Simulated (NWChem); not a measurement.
# A workflow on the pair BHO2···C2H2

Wanted: a single-point energy (singlet C2H3BO2, MP2/jun-cc-pV(D+d)Z), then a single-point energy (singlet BHO2, MP2/jun-cc-pV(D+d)Z), then a single-point energy (singlet C2H2, MP2/jun-cc-pV(D+d)Z), then the energy (singlet BHO2, MP2/jun-cc-pV(D+d)Z), then the energy (singlet C2H2, MP2/jun-cc-pV(D+d)Z) of C2H3BO2 and its partners. 

Program for the calculation: NWChem 7.3.0.

## (1) The molecule

C2H3BO2: 8 atoms, total charge 0, spin state singlet. The two molecules were placed rigidly side by side, at 0.9 times their contact distance; the pair isn't optimised.

Bond lengths: O1–B2 1.210 Å, B2–O3 1.322 Å, C5–C6 1.197 Å, O3–H4 0.960 Å, C5–H7 1.065 Å, C6–H8 1.065 Å. Angles: O1–B2–O3 177.5°, B2–O3–H4 117.0°, C5–C6–H8 180.0°, C6–C5–H7 180.0°.

## (2) A single-point energy at MP2/jun-cc-pV(D+d)Z (run 1)

nw.nw reads:

```
echo
start nw
memory total 2200 mb

geometry units angstrom noautosym nocenter noautoz
 O    -1.555100    0.523500    0.428500
 B    -0.423900    0.132000    0.248600
 O     0.816700   -0.302000    0.108600
 H     1.162300   -0.353500   -0.785700
 C     0.214740   -0.810790   -3.235890
 C     0.465780    0.359380   -3.212600
 H    -0.008620   -1.851660   -3.256640
 H     0.689130    1.400240   -3.191860
end

basis spherical bse
 O library "jun-cc-pV(D+d)Z"
 B library "jun-cc-pV(D+d)Z"
 H library "jun-cc-pV(D+d)Z"
 C library "jun-cc-pV(D+d)Z"
end

scf
 thresh 1e-08
 maxiter 80
 print low
end

mp2
 freeze core 5
 tight
end

task mp2 energy
```

Run with:

```sh
$ nwchem nw.nw > nw.out
```

The log of the run, shortened:

```text
[...]
  functions       =   105
[...]
  wavefunction    = RHF
[...]
         Total SCF energy =   -251.935130009146
      One-electron energy =   -586.758001066488
      Two-electron energy =    212.100281581732
 Nuclear repulsion energy =    122.722589475610
        Time for solution =     23.9s
[...]
          Total MP2 energy          -252.643081326380
[...]
```

Run time: 28 s. Hardware: 1 thread of Intel Xeon 6975P-C (Granite Rapids), shared host; peak memory 0.33 GiB.

## (3) BHO2: a single-point energy at MP2/jun-cc-pV(D+d)Z (run 2)

input.nw reads:

```
start input
title "BHO2"
memory total 2200 mb
geometry units atomic noautosym nocenter noautoz
  O     -2.93871310     0.98927163     0.80974764
  B     -0.80105490     0.24944385     0.46978591
  O      1.54333933    -0.57069729     0.20522426
  H      2.19642867    -0.66801819    -1.48475782
end
basis "ao basis" spherical bse
  * library "jun-cc-pV(D+d)Z"
end
scf
  thresh 1e-08
  maxiter 80
  noprint "final vectors analysis"
end
mp2
  freeze core 3
  tight
end
task mp2 energy
```

Run with:

```sh
$ nwchem input.nw > input.out
```

The log of the run, shortened:

```text
[...]
  functions       =    59
[...]
  wavefunction    = RHF
[...]
         Total SCF energy =   -175.103220896533
      One-electron energy =   -347.462590202513
      Two-electron energy =    118.353792793614
 Nuclear repulsion energy =     54.005576512366
        Time for solution =      3.9s
[...]
          Total MP2 energy          -175.553687957409
[...]
```

Wall time 5.1 s (1 thread of Intel Xeon 6975P-C (Granite Rapids), shared host); peak memory 0.12 GiB.

## (4) C2H2: a single-point energy at MP2/jun-cc-pV(D+d)Z (run 3)

c2h2.nw reads:

```
start c2h2
title "C2H2"
memory 2200 mb
charge 0
geometry units angstroms noautosym nocenter noautoz
  C        0.214740      -0.810790      -3.235890
  C        0.465780       0.359380      -3.212600
  H       -0.008620      -1.851660      -3.256640
  H        0.689130       1.400240      -3.191860
end
basis "ao basis" spherical bse
  * library "jun-cc-pV(D+d)Z"
end
scf
  thresh 1e-08
  maxiter 80
  noprint "final vectors analysis"
end
mp2
  freeze core 2
  tight
end
task mp2 energy
```

Run with:

```sh
$ nwchem c2h2.nw > c2h2.out
```

The log of the run, shortened:

```text
[...]
  functions       =    46
[...]
  wavefunction    = RHF
[...]
         Total SCF energy =    -76.827841476485
      One-electron energy =   -151.730998527339
      Two-electron energy =     50.057796247183
 Nuclear repulsion energy =     24.845360803671
        Time for solution =      1.3s
[...]
          Total MP2 energy           -77.083108072557
[...]
```

Run time: 2.1 s. Hardware: 1 thread of Intel Xeon 6975P-C (Granite Rapids), shared host; peak memory 0.1 GiB.

## (5) BHO2 among ghost functions: the energy at MP2/jun-cc-pV(D+d)Z (with ghost functions) (run 4)

bho2.nw reads:

```
start bho2
title "BHO2"
memory stack 880 mb heap 220 mb global 1100 mb

geometry units angstroms noautosym nocenter noautoz
O       -1.555100       0.523500       0.428500
B       -0.423900       0.132000       0.248600
O        0.816700      -0.302000       0.108600
H        1.162300      -0.353500      -0.785700
bqC      0.214740    -0.810790    -3.235890
bqC      0.465780     0.359380    -3.212600
bqH     -0.008620    -1.851660    -3.256640
bqH      0.689130     1.400240    -3.191860
end

basis spherical bse
O library "jun-cc-pV(D+d)Z"
B library "jun-cc-pV(D+d)Z"
H library "jun-cc-pV(D+d)Z"
bqC library C "jun-cc-pV(D+d)Z"
bqH library H "jun-cc-pV(D+d)Z"
end

scf
thresh 1e-08
maxiter 80
print low
end

mp2
freeze core 3
tight
end

task mp2 energy
```

Run with:

```sh
$ nwchem bho2.nw > bho2.out
```

The log of the run, shortened:

```text
[...]
  functions       =   105
[...]
  wavefunction    = RHF
[...]
         Total SCF energy =   -175.103467309018
      One-electron energy =   -347.463159364094
      Two-electron energy =    118.354111567926
 Nuclear repulsion energy =     54.005580487150
        Time for solution =     19.4s
[...]
          Total MP2 energy          -175.554208660508
[...]
```

It took 23 s on 1 thread of Intel Xeon 6975P-C (Granite Rapids), shared host; peak memory 0.25 GiB.

## (6) C2H2 among ghost functions: a single-point energy at MP2/jun-cc-pV(D+d)Z (with ghost functions) (run 5)

nw.nw reads:

```
start nw
title "C2H2"
memory 2200 mb
geometry units angstrom noautosym nocenter noautoz
 C        0.214740      -0.810790      -3.235890
 C        0.465780       0.359380      -3.212600
 H       -0.008620      -1.851660      -3.256640
 H        0.689130       1.400240      -3.191860
 bqO     -1.555100     0.523500     0.428500
 bqB     -0.423900     0.132000     0.248600
 bqO      0.816700    -0.302000     0.108600
 bqH      1.162300    -0.353500    -0.785700
end
basis spherical bse
 C library "jun-cc-pV(D+d)Z"
 H library "jun-cc-pV(D+d)Z"
 bqO library O "jun-cc-pV(D+d)Z"
 bqB library B "jun-cc-pV(D+d)Z"
 bqH library H "jun-cc-pV(D+d)Z"
end
scf
 singlet
 rhf
 thresh 1e-08
 maxiter 80
 noprint "final vectors analysis"
end
mp2
 freeze core 2
 tight
end
task mp2 energy
```

Run with:

```sh
$ nwchem nw.nw > nw.out
```

The log of the run, shortened:

```text
[...]
  functions       =   105
[...]
  wavefunction    = RHF
[...]
         Total SCF energy =    -76.827915666092
      One-electron energy =   -151.731469051928
      Two-electron energy =     50.058192582165
 Nuclear repulsion energy =     24.845360803671
        Time for solution =     15.4s
[...]
          Total MP2 energy           -77.084123867566
[...]
```

Wall time 19 s (1 thread of Intel Xeon 6975P-C (Granite Rapids), shared host); peak memory 0.2 GiB.

## (7) Summary of results

| quantity | value |
| --- | --- |
| run 1, MP2/jun-cc-pV(D+d)Z: total energy | -252.64308 Eh |
| run 1, MP2/jun-cc-pV(D+d)Z: correlation energy (5 core orbitals frozen) | -708.0 mEh |
| BHO2: total energy | -175.55369 Eh |
| BHO2: correlation energy (3 core orbitals frozen) | -450.5 mEh |
| C2H2: total energy | -77.08311 Eh |
| C2H2: correlation energy (2 core orbitals frozen) | -255.3 mEh |
| BHO2 among ghost functions: total energy | -175.55421 Eh |
| BHO2 among ghost functions: correlation energy (3 core orbitals frozen) | -450.7 mEh |
| C2H2 among ghost functions: total energy | -77.08412 Eh |
| C2H2 among ghost functions: correlation energy (2 core orbitals frozen) | -256.2 mEh |
| interaction energy of the rigid parts BHO2 and C2H2 (parts in their own basis; closest atoms 2.62 Å apart) | -0.171 eV |
| interaction energy of the rigid parts BHO2 and C2H2 (parts in the whole basis, counterpoise; closest atoms 2.62 Å apart) | -0.129 eV |

The interaction energy of the rigid parts BHO2 and C2H2 (parts in their own basis; closest atoms 2.62 Å apart) is −0.17 eV (−16.5 kJ/mol): the parts attract. Without counterpoise this holds the superposition error of the basis. The interaction energy of the rigid parts BHO2 and C2H2 (parts in the whole basis, counterpoise; closest atoms 2.62 Å apart) is −0.13 eV (−3.0 kcal/mol): the parts attract. The basis-set superposition error is 4.0 kJ/mol. Mulliken charges (BHO2) run from -0.28 on O3 to +0.28 on H4; they depend strongly on the basis. Mulliken charges (C2H2) run from -0.08 on C1 to +0.08 on H3; they depend strongly on the basis.
